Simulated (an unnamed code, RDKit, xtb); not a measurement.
# C3H13PSi2: ranking a sample of isomers

A sample of isomers of C3H13PSi2 is drawn. Aim: find which of them has the lowest free energy at 298.15 K, then its properties. The sample is small against all isomers, and the most stable one of this formula need not be in it.

Plan: many cheap relaxations first (GFN2-xTB), then density-functional screening, relaxation at PBE-D3(BJ)/def2-SVP, vibrations (at GFN2-xTB) and a final energy. The numbers are computed, not measured.

### Step 1. Drawing up candidates

Isomers were taken from a list of plausible structures; this is a sample, not all of them. That gives 10 candidates.

| label | SMILES | spin |
| --- | --- | --- |
| c011 | CC(C)[SiH2][P@H][SiH3] | singlet |
| c035 | CCC[Si@H]([SiH3])P | singlet |
| c044 | C[SiH](C)[Si@H](C)P | singlet |
| c072 | CCC[SiH2][SiH2]P | singlet |
| c198 | CC[Si@H](P)C[SiH3] | singlet |
| c337 | CC(C)[Si@H]([SiH3])P | singlet |
| c406 | CCC[SiH2][P@H][SiH3] | singlet |
| c470 | CC(C)[SiH2][SiH2]P | singlet |
| c600 | C[SiH2]CC[SiH2]P | singlet |
| c736 | C[Si](C)(C)[P@H][SiH3] | singlet |

Candidates are built by distance geometry, with a force field where one applies, in up to four conformers (letters a to d).

### Step 2. Search with GFN2-xTB

All 37 starts are relaxed the same way. One of them, c470c (taken from a list of plausible isomers, embedded by distance geometry and MMFF94), in full:

start.xyz

```xyz
19
c470c
C     -1.879907     2.370756     1.083049
C     -1.807723     0.980790     1.724312
C     -2.805567     0.010622     1.058510
P      2.962743    -0.894198    -0.105177
Si    -0.023621     0.273705     1.874711
Si     0.878882    -0.110225    -0.227709
H     -1.593514     2.302158    -0.035401
H     -2.926873     2.784392     1.119381
H     -1.206376     3.084382     1.584652
H     -2.139528     1.117080     2.776649
H     -2.601257    -0.166373     0.011147
H     -3.822547     0.402981     1.168833
H     -2.827179    -0.930242     1.623406
H      0.788960     1.228958     2.596499
H     -0.068527    -0.987730     2.620936
H      0.961651     1.190969    -1.012990
H      0.041032    -1.060928    -0.992359
H      2.653840    -1.953595     0.849323
H      3.430518     0.064578     0.830784
```

Started as:

```sh
$ xtb start.xyz --gfn 2 --opt
```

Output (excerpt; [...] marks lines left out):

```text
* xtb version 6.7.1
[...]
          :  # basis functions                  55          :
[...]
          :  # electrons                        38          :
[...]
          :  Hamiltonian                  GFN2-xTB          :
[...]
          :  net charge                          0          :
          :  unpaired electrons                  0          :
[...]
   *** convergence criteria satisfied after 15 iterations ***
[...]
   *** GEOMETRY OPTIMIZATION CONVERGED AFTER 12 ITERATIONS ***
[...]
   *** convergence criteria satisfied after 3 iterations ***
[...]
         ::                     SUMMARY                     ::
         :::::::::::::::::::::::::::::::::::::::::::::::::::::
         :: total energy             -19.010451264971 Eh    ::
         :: gradient norm              0.000484124600 Eh/a0 ::
         :: HOMO-LUMO gap              4.037197135292 eV    ::
         ::.................................................::
         :: SCC energy               -19.235626042415 Eh    ::
         :: -> isotropic ES            0.027670408249 Eh    ::
         :: -> anisotropic ES         -0.000968147555 Eh    ::
         :: -> anisotropic XC          0.008120493505 Eh    ::
         :: -> dispersion             -0.014438981716 Eh    ::
         :: repulsion energy           0.225174777444 Eh    ::
         :: add. restraining           0.000000000000 Eh    ::
         :: total charge               0.000000000000 e     ::
         :::::::::::::::::::::::::::::::::::::::::::::::::::::
[...]
        19        2.0000           -0.3681405             -10.0176 (HOMO)
        20                         -0.2197763              -5.9804 (LUMO)
[...]
     #   Z          covCN         q      C6AA      α(0)
     1   6          3.771    -0.107    22.580     6.772
     2   6          3.746    -0.115    22.779     6.808
     3   6          3.771    -0.107    22.580     6.772
     4  15          2.883    -0.326   175.706    23.819
     5  14          3.675     0.398    99.874    19.149
     6  14          3.697     0.394    99.846    19.138
     7   1          0.925     0.021     2.711     2.575
     8   1          0.925     0.036     2.500     2.473
     9   1          0.925     0.026     2.642     2.542
    10   1          0.924     0.017     2.774     2.605
    11   1          0.925     0.022     2.710     2.575
    12   1          0.925     0.036     2.501     2.473
    13   1          0.925     0.026     2.642     2.542
    14   1          0.915    -0.089     5.204     3.568
[...]
     #   Z sym  total        # sym  WBO       # sym  WBO       # sym  WBO
 ---------------------------------------------------------------------------
     1   6      3.996 --     2      1.025     9      0.990     7      0.989
                             8      0.982
     2   6      3.974 --     3      1.025     1      1.025    10      0.978
                             5      0.864
     3   6      3.996 --     2      1.025    13      0.990    11      0.989
                            12      0.982
     4  15      3.046 --    19      0.984    18      0.984     6      0.940
     5  14      3.578 --    15      0.887    14      0.887     2      0.864
                             6      0.809
     6  14      3.645 --     4      0.940    17      0.879    16      0.879
                             5      0.809
     7   1      0.999 --     1      0.989
     8   1      0.999 --     1      0.982
[...]
molecular dipole:
                 x           y           z       tot (Debye)
 q only:       -0.858       0.342       0.439
   full:       -0.793       0.316       0.509       2.527
molecular quadrupole (traceless):
[...]
          | TOTAL ENERGY              -19.010451264971 Eh   |
          | GRADIENT NORM               0.000484124600 Eh/α |
          | HOMO-LUMO GAP               4.037197135292 eV   |
           -------------------------------------------------
[...]
```

### Step 3. The minima found

37 of the 37 relaxations converged; 1 ended on a minimum already found. 36 distinct structures remain, the lowest 22 here:

| label | start | SMILES after | spin | energy (kcal/mol) |
| --- | --- | --- | --- | --- |
| c011b | drawn | CC(C)[SiH2][P@H][SiH3] | singlet | 0.0 |
| c406b | drawn | CCC[SiH2][P@H][SiH3] | singlet | 0.0 |
| c011c | drawn | CC(C)[SiH2][P@H][SiH3] | singlet | 0.1 |
| c011d | drawn | CC(C)[SiH2][P@H][SiH3] | singlet | 0.1 |
| c406d | drawn | CCC[SiH2][P@H][SiH3] | singlet | 0.5 |
| c406c | drawn | CCC[SiH2][P@H][SiH3] | singlet | 0.8 |
| c011a | drawn | CC(C)[SiH2][P@H][SiH3] | singlet | 0.8 |
| c406a | drawn | CCC[SiH2][P@H][SiH3] | singlet | 0.8 |
| c736a | drawn | C[Si](C)(C)[P@H][SiH3] | singlet | 11.3 |
| c470c | drawn | CC(C)[SiH2][SiH2]P | singlet | 13.7 |
| c072d | drawn | CCC[SiH2][SiH2]P | singlet | 13.8 |
| c337a | drawn | CC(C)[Si@H]([SiH3])P | singlet | 13.8 |
| c337d | drawn | CC(C)[Si@H]([SiH3])P | singlet | 13.9 |
| c470d | drawn | CC(C)[SiH2][SiH2]P | singlet | 14.0 |
| c035c | drawn | CCC[Si@H]([SiH3])P | singlet | 14.1 |
| c470b | drawn | CC(C)[SiH2][SiH2]P | singlet | 14.1 |
| c337c | drawn | CC(C)[Si@H]([SiH3])P | singlet | 14.5 |
| c072a | drawn | CCC[SiH2][SiH2]P | singlet | 14.5 |
| c072c | drawn | CCC[SiH2][SiH2]P | singlet | 14.5 |
| c470a | drawn | CC(C)[SiH2][SiH2]P | singlet | 14.7 |
| c072b | drawn | CCC[SiH2][SiH2]P | singlet | 14.8 |
| c198a | drawn | CC[Si@H](P)C[SiH3] | singlet | 14.9 |

### Step 4. Second filter: single points

A choice of the minima (the low ones first, few conformers of a pattern, up to a cap) and the lowest that fell apart get a single point at r2SCAN-D4/def2-SVP on the tight-binding geometry, and one at HF/STO-3G for comparison. The lowest singlets are also tried as triplets at the same geometry (label ending in t). Within 30 kcal/mol but not screened, among others: c011d, c406c, c011a, c406a, c470b, c337c, c072c, c470a, c072b, c035d and 10 more. The first, c011b:

input.yaml

```yaml
crystal:
  periodic: [false, false, false]
  atoms:
    - {symbol: C, position_ang: [-1.460119, 0.087626, 2.655844]}
    - {symbol: C, position_ang: [-0.826002, -0.446783, 1.375142]}
    - {symbol: C, position_ang: [-0.414127, -1.903828, 1.548922]}
    - {symbol: P, position_ang: [-0.010655, 2.766108, 0.847751]}
    - {symbol: Si, position_ang: [0.660534, 0.633496, 0.853637]}
    - {symbol: Si, position_ang: [-1.455433, 2.789337, -0.849716]}
    - {symbol: H, position_ang: [-2.352141, -0.482123, 2.915729]}
    - {symbol: H, position_ang: [-1.744184, 1.133297, 2.536691]}
    - {symbol: H, position_ang: [-0.759169, 0.018210, 3.485750]}
    - {symbol: H, position_ang: [-1.583448, -0.403454, 0.583195]}
    - {symbol: H, position_ang: [0.003470, -2.300878, 0.626906]}
    - {symbol: H, position_ang: [-1.270718, -2.516207, 1.828699]}
    - {symbol: H, position_ang: [0.338156, -1.996562, 2.329005]}
    - {symbol: H, position_ang: [1.168303, 0.174716, -0.449396]}
    - {symbol: H, position_ang: [1.751775, 0.540927, 1.831206]}
    - {symbol: H, position_ang: [1.066797, 3.219874, 0.118160]}
    - {symbol: H, position_ang: [-2.713619, 2.237389, -0.347900]}
    - {symbol: H, position_ang: [-1.015512, 2.006800, -2.009306]}
    - {symbol: H, position_ang: [-1.628889, 4.185767, -1.246521]}
basis:
  gaussian:
    orbitals: def2-SVP
hamiltonian:
  xc: r2scan
  dispersion: d4
scf:
  lower_state_search: off
```

Started as:

```sh
$ dft run input.yaml --threads 4 --pin off --max-ram 7830MiB --events-out events.jsonl --progress --plain --runs-dir runs
```

Output (excerpt; [...] marks lines left out):

```text
Warning: RAYON_NUM_THREADS=4 ignored (pool sized by the plan → 4); use --threads N
Functional definition: r2SCAN
  name "r2SCAN"
[...]
1827 factors; their error is unknown
[...]
mean field -28352.98105502 eV, -1041.9528354313 hartree, gradient 5.8e-6 eV, S^2 0.000000; 0 other end points of the search recorded, 0 dependent functions left out
reference -28352.98106824 eV, -1041.9528359169 hartree; 37, 37 occupied and 124, 124 virtual orbitals, 1827 factors
Total energy: -28353.12228008 eV, -1041.9580253563 hartree
Checks for a lower state left out: stability, starts, cluster_reference, orbital_swaps, neighbouring_geometries, increment
```

Run time: 2.7 s. Hardware: 4 threads of Arm Neoverse V1, shared host; peak memory 0.23 GiB.

Relative energies in kcal/mol, each column from its lowest structure that stays in one piece:

| label | SMILES | spin | GFN2-xTB | HF/STO-3G | r2SCAN-D4/def2-SVP |
| --- | --- | --- | --- | --- | --- |
| c736a | C[Si](C)(C)[P@H][SiH3] | singlet | 11.3 | 0.0 | 0.0 |
| c198a | CC[Si@H](P)C[SiH3] | singlet | 14.9 | 18.1 | 18.7 |
| c198b | CC[Si@H](P)C[SiH3] | singlet | 14.9 | 17.9 | 18.8 |
| c406b | CCC[SiH2][P@H][SiH3] | singlet | 0.0 | 21.3 | 21.2 |
| c406d | CCC[SiH2][P@H][SiH3] | singlet | 0.5 | 22.1 | 21.5 |
| c011c | CC(C)[SiH2][P@H][SiH3] | singlet | 0.1 | 23.5 | 22.1 |
| c011b | CC(C)[SiH2][P@H][SiH3] | singlet | 0.0 | 22.8 | 22.1 |
| c600b | C[SiH2]CC[SiH2]P | singlet | 15.0 | 18.5 | 22.5 |
| c337a | CC(C)[Si@H]([SiH3])P | singlet | 13.8 | 25.2 | 26.9 |
| c337d | CC(C)[Si@H]([SiH3])P | singlet | 13.9 | 25.0 | 27.2 |
| c035b | CCC[Si@H]([SiH3])P | singlet | 15.0 | 24.2 | 27.3 |
| c072a | CCC[SiH2][SiH2]P | singlet | 14.5 | 22.9 | 27.4 |
| c035c | CCC[Si@H]([SiH3])P | singlet | 14.1 | 25.0 | 27.4 |
| c072d | CCC[SiH2][SiH2]P | singlet | 13.8 | 24.3 | 27.9 |
| c470c | CC(C)[SiH2][SiH2]P | singlet | 13.7 | 24.9 | 28.3 |
| c470d | CC(C)[SiH2][SiH2]P | singlet | 14.0 | 25.0 | 28.5 |
| c736at | C[Si](C)(C)[P@H][SiH3] | triplet | – | – | 128.9 |
| c198at | CC[Si@H](P)C[SiH3] | triplet | – | – | 151.5 |

Measured from c736a, GFN2-xTB misplaces c011b by 33 kcal/mol against r2SCAN-D4/def2-SVP, so minima dropped on its energies alone could hide the lowest isomer.

### Step 5. Relaxing the best candidates

3 candidates are relaxed at PBE-D3(BJ)/def2-SVP (chosen among the lowest in one piece, one conformer a pattern). The first, c736a:

input.yaml

```yaml
crystal:
  periodic: [false, false, false]
  atoms:
    - {symbol: C, position_ang: [-1.552540, -0.194110, -0.436328]}
    - {symbol: C, position_ang: [-1.761689, 2.912290, -0.279616]}
    - {symbol: C, position_ang: [0.797928, 1.568969, -1.495918]}
    - {symbol: P, position_ang: [0.438159, 1.567371, 1.852072]}
    - {symbol: Si, position_ang: [-0.567287, 1.426153, -0.171019]}
    - {symbol: Si, position_ang: [1.591656, -0.331546, 1.969406]}
    - {symbol: H, position_ang: [-0.894395, -1.057284, -0.475844]}
    - {symbol: H, position_ang: [-2.112319, -0.161211, -1.366182]}
    - {symbol: H, position_ang: [-2.262555, -0.357036, 0.369678]}
    - {symbol: H, position_ang: [-2.245521, 2.960082, -1.250398]}
    - {symbol: H, position_ang: [-2.538742, 2.847511, 0.476619]}
    - {symbol: H, position_ang: [-1.231257, 3.846889, -0.123443]}
    - {symbol: H, position_ang: [0.373932, 1.654475, -2.491334]}
    - {symbol: H, position_ang: [1.451456, 0.701641, -1.485322]}
    - {symbol: H, position_ang: [1.413215, 2.446148, -1.319895]}
    - {symbol: H, position_ang: [-0.651186, 1.104677, 2.563415]}
    - {symbol: H, position_ang: [2.077099, -0.452760, 3.344044]}
    - {symbol: H, position_ang: [0.822936, -1.535546, 1.636415]}
    - {symbol: H, position_ang: [2.714771, -0.220390, 1.038821]}
basis:
  gaussian: {orbitals: def2-SVP}
total_charge: 0
hamiltonian: {xc: {name: PBE}, dispersion: d3bj}
scf: {lower_state_search: off}
relax: {f_tol: 0.006}
```

Started as:

```sh
$ dft run input.yaml --threads 4 --pin off --max-ram 7830MiB --events-out events.jsonl --progress --plain --runs-dir runs
```

Output (excerpt; [...] marks lines left out):

```text
Warning: RAYON_NUM_THREADS=4 ignored (pool sized by the plan → 4); use --threads N
[...]
Functional definition: PBE
  name "PBE"
[...]
1827 factors; their error is unknown
[...]
mean field -28340.42154105 eV, -1041.4912818060 hartree, gradient 2.9e-6 eV, S^2 0.000000; 0 other end points of the search recorded, 0 dependent functions left out
[...]
reference -28340.42158641 eV, -1041.4912834728 hartree; 37, 37 occupied and 124, 124 virtual orbitals, 1827 factors
relax step   1: F+E_penalty+E_count = -28340.96453789 eV  Δ(F+E_penalty+E_count) = +0.000e0 eV  max|allowed force component| = 1.053e0 eV/Å  Δτ_max = 0.0000 Å  (19 SCF iters, accepted)
[...]
relax step   7: F+E_penalty+E_count = -28341.17393975 eV  Δ(F+E_penalty+E_count) = -2.429e-4 eV  max|allowed force component| = 4.069e-3 eV/Å  Δτ_max = 0.0148 Å  (20 SCF iters, accepted)
[...]
Atom 10 at    -2.542204     2.941764     0.416534 Å, force     0.000086     0.000710     0.000106 eV/Å
Atom 11 at    -1.152993     3.872930    -0.230616 Å, force    -0.000081    -0.000003     0.000470 eV/Å
Atom 12 at     0.383240     1.508375    -2.424350 Å, force    -0.000302    -0.000032    -0.000690 eV/Å
Atom 13 at     1.441137     0.572973    -1.319832 Å, force    -0.000612     0.001120    -0.000370 eV/Å
Atom 14 at     1.431715     2.365830    -1.246699 Å, force     0.000061    -0.000759    -0.000037 eV/Å
Atom 15 at    -0.746487     0.892637     2.626476 Å, force     0.000954     0.000749    -0.000688 eV/Å
Atom 16 at     2.026369    -0.672758     3.228702 Å, force     0.000352    -0.000006    -0.000665 eV/Å
Atom 17 at     1.077271    -1.421507     1.109127 Å, force    -0.000184    -0.000834    -0.000325 eV/Å
Atom 18 at     2.924146     0.166122     1.116643 Å, force     0.000963     0.000064    -0.000832 eV/Å
Dipole moment:    -0.218580    -0.066783    -0.278972 e Å
Checks for a lower state left out: stability, starts, cluster_reference, orbital_swaps, neighbouring_geometries, increment
```

Run time: 46 s. Hardware: 4 threads of Arm Neoverse V1, shared host; peak memory 0.23 GiB.

Energy change by step (eV): 0.0000, -0.1829, -0.2005, -0.2080, -0.2092, -0.2091, -0.2094, -0.2094, -0.2095, -0.2095, -0.2096, -0.2097, -0.2098, -0.2097, -0.2102, -0.2105, -0.2107, -0.2109, -0.2112, -0.2113, -0.2114, -0.2114, -0.2115, -0.2115, -0.2115, -0.2115.

After the run. Some bond lengths: C1–Si5 1.892 Å, C2–Si5 1.892 Å, C3–Si5 1.893 Å, P4–Si5 2.297 Å, P4–Si6 2.269 Å, C1–H7 1.108 Å, C1–H8 1.111 Å, C1–H9 1.109 Å, C2–H10 1.110 Å, C2–H11 1.109 Å, C2–H12 1.109 Å, C3–H13 1.110 Å, C3–H14 1.109 Å, C3–H15 1.109 Å, P4–H16 1.443 Å, Si6–H17 1.505 Å. Some angles: C1–Si5–C2 109.7°, C1–Si5–C3 110.6°, C1–Si5–P4 112.4°, C2–Si5–C3 110.2°, C2–Si5–P4 106.4°, C3–Si5–P4 107.4°, Si5–P4–Si6 97.7°, Si5–C1–H7 111.6°, Si5–C1–H8 110.1°, Si5–C1–H9 110.9°.

### Step 6. After refinement

| label | spin | r2SCAN-D4/def2-SVP (kcal/mol) | PBE-D3(BJ)/def2-SVP, relaxed (kcal/mol) | time |
| --- | --- | --- | --- | --- |
| c736a | singlet | 0.0 | 0.0 | 46 s |
| c198a | singlet | 18.7 | 18.2 | 22 s |
| c406b | singlet | 21.2 | 19.6 | 20 s |

c736a: Some bond lengths: C1–Si5 1.892 Å, C2–Si5 1.892 Å, C3–Si5 1.893 Å, P4–Si5 2.297 Å, P4–Si6 2.269 Å, C1–H7 1.108 Å, C1–H8 1.111 Å, C1–H9 1.109 Å, C2–H10 1.110 Å, C2–H11 1.109 Å, C2–H12 1.109 Å, C3–H13 1.110 Å, C3–H14 1.109 Å, C3–H15 1.109 Å, P4–H16 1.443 Å, Si6–H17 1.505 Å. Some angles: C1–Si5–C2 109.7°, C1–Si5–C3 110.6°, C1–Si5–P4 112.4°, C2–Si5–C3 110.2°, C2–Si5–P4 106.4°, C3–Si5–P4 107.4°, Si5–P4–Si6 97.7°, Si5–C1–H7 111.6°, Si5–C1–H8 110.1°, Si5–C1–H9 110.9°.

c198a: Some bond lengths: C1–C2 1.534 Å, C2–Si5 1.900 Å, C3–Si5 1.898 Å, P4–Si5 2.290 Å, C3–Si6 1.893 Å, C1–H7 1.109 Å, C1–H8 1.110 Å, C1–H9 1.110 Å, C2–H10 1.113 Å, C2–H11 1.112 Å, Si5–H12 1.509 Å, P4–H13 1.441 Å, P4–H14 1.442 Å, C3–H15 1.111 Å, C3–H16 1.112 Å, Si6–H17 1.506 Å. Some angles: C1–C2–Si5 114.2°, C2–Si5–C3 111.4°, C2–Si5–P4 107.8°, C3–Si5–P4 107.5°, Si5–C3–Si6 114.7°, C1–C2–H10 110.7°, C1–C2–H11 110.8°, Si5–C2–H10 107.6°, Si5–C2–H11 107.5°, C2–C1–H7 111.8°.

c406b: Some bond lengths: C1–C2 1.530 Å, C2–C3 1.537 Å, C3–Si5 1.898 Å, P4–Si5 2.288 Å, P4–Si6 2.275 Å, C1–H7 1.110 Å, C1–H8 1.110 Å, C1–H9 1.109 Å, C2–H10 1.113 Å, C2–H11 1.112 Å, C3–H12 1.113 Å, C3–H13 1.113 Å, Si5–H14 1.508 Å, Si5–H15 1.508 Å, P4–H16 1.442 Å, Si6–H17 1.504 Å. Some angles: C1–C2–C3 113.3°, C2–C3–Si5 114.5°, C3–Si5–P4 108.1°, Si5–P4–Si6 95.0°, C1–C2–H10 109.4°, C1–C2–H11 109.7°, C3–C2–H10 109.4°, C3–C2–H11 109.5°, C2–C1–H7 111.2°, C2–C1–H8 111.1°.

### Step 7. Are they minima? Harmonic frequencies

The lowest few in one piece go on as finalists. In this search the thermal terms come from GFN2-xTB at its own nearest minimum. The first, c736a:

start.xyz

```xyz
19
c736a
C     -1.638373    -0.158704    -0.338633
C     -1.732381     2.934253    -0.341239
C      0.793900     1.470672    -1.393740
P      0.323934     1.590621     1.956487
Si    -0.616581     1.420670    -0.132660
Si     1.664316    -0.235821     1.834617
H     -1.019399    -1.066871    -0.196352
H     -2.078779    -0.198858    -1.357319
H     -2.470315    -0.189695     0.394023
H     -2.204856     2.933691    -1.345996
H     -2.542204     2.941764     0.416534
H     -1.152993     3.872930    -0.230616
H      0.383240     1.508375    -2.424350
H      1.441137     0.572973    -1.319832
H      1.431715     2.365830    -1.246699
H     -0.746487     0.892637     2.626476
H      2.026369    -0.672758     3.228702
H      1.077271    -1.421507     1.109127
H      2.924146     0.166122     1.116643
```

Started as:

```sh
$ xtb start.xyz --gfn 2 --ohess tight
```

Output (excerpt; [...] marks lines left out):

```text
* xtb version 6.7.1
[...]
          :  # basis functions                  55          :
[...]
          :  # electrons                        38          :
[...]
          :  Hamiltonian                  GFN2-xTB          :
[...]
          :  net charge                          0          :
          :  unpaired electrons                  0          :
[...]
   *** convergence criteria satisfied after 14 iterations ***
[...]
   *** GEOMETRY OPTIMIZATION CONVERGED AFTER 19 ITERATIONS ***
[...]
   *** convergence criteria satisfied after 3 iterations ***
[...]
         ::                     SUMMARY                     ::
         :::::::::::::::::::::::::::::::::::::::::::::::::::::
         :: total energy             -19.014280711122 Eh    ::
         :: gradient norm              0.000130349195 Eh/a0 ::
         :: HOMO-LUMO gap              4.363200676565 eV    ::
         ::.................................................::
         :: SCC energy               -19.256656368660 Eh    ::
         :: -> isotropic ES            0.034593375224 Eh    ::
         :: -> anisotropic ES          0.004922742140 Eh    ::
         :: -> anisotropic XC          0.010709039390 Eh    ::
         :: -> dispersion             -0.015100765218 Eh    ::
         :: repulsion energy           0.242375657538 Eh    ::
         :: add. restraining           0.000000000000 Eh    ::
         :: total charge              -0.000000000000 e     ::
         :::::::::::::::::::::::::::::::::::::::::::::::::::::
[...]
        19        2.0000           -0.3597700              -9.7898 (HOMO)
        20                         -0.1994253              -5.4266 (LUMO)
[...]
molecular dipole:
                 x           y           z       tot (Debye)
 q only:       -0.036      -0.457      -0.571
   full:       -0.313      -0.455      -0.619       2.110
molecular quadrupole (traceless):
[...]
          | TOTAL ENERGY              -19.014280711139 Eh   |
          | TOTAL ENTHALPY            -18.856235861154 Eh   |
          | TOTAL FREE ENERGY         -18.908906347604 Eh   |
          | GRADIENT NORM               0.000130347224 Eh/α |
[...]
```

### Step 8. Zero-point energy and free-energy terms

As xtb prints them, at 298.15 K, with its own treatment of low modes:

| label | SMILES | spin | lowest mode (cm⁻¹) | zero-point (kcal/mol) | G − E (kcal/mol) |
| --- | --- | --- | --- | --- | --- |
| c736a | C[Si](C)(C)[P@H][SiH3] | singlet | 24 | 90.5 | 66.1 |
| c198a | CC[Si@H](P)C[SiH3] | singlet | 41 | 89.0 | 65.3 |
| c406b | CCC[SiH2][P@H][SiH3] | singlet | 33 | 89.8 | 66.5 |

(Continued in part 2 of 2.)
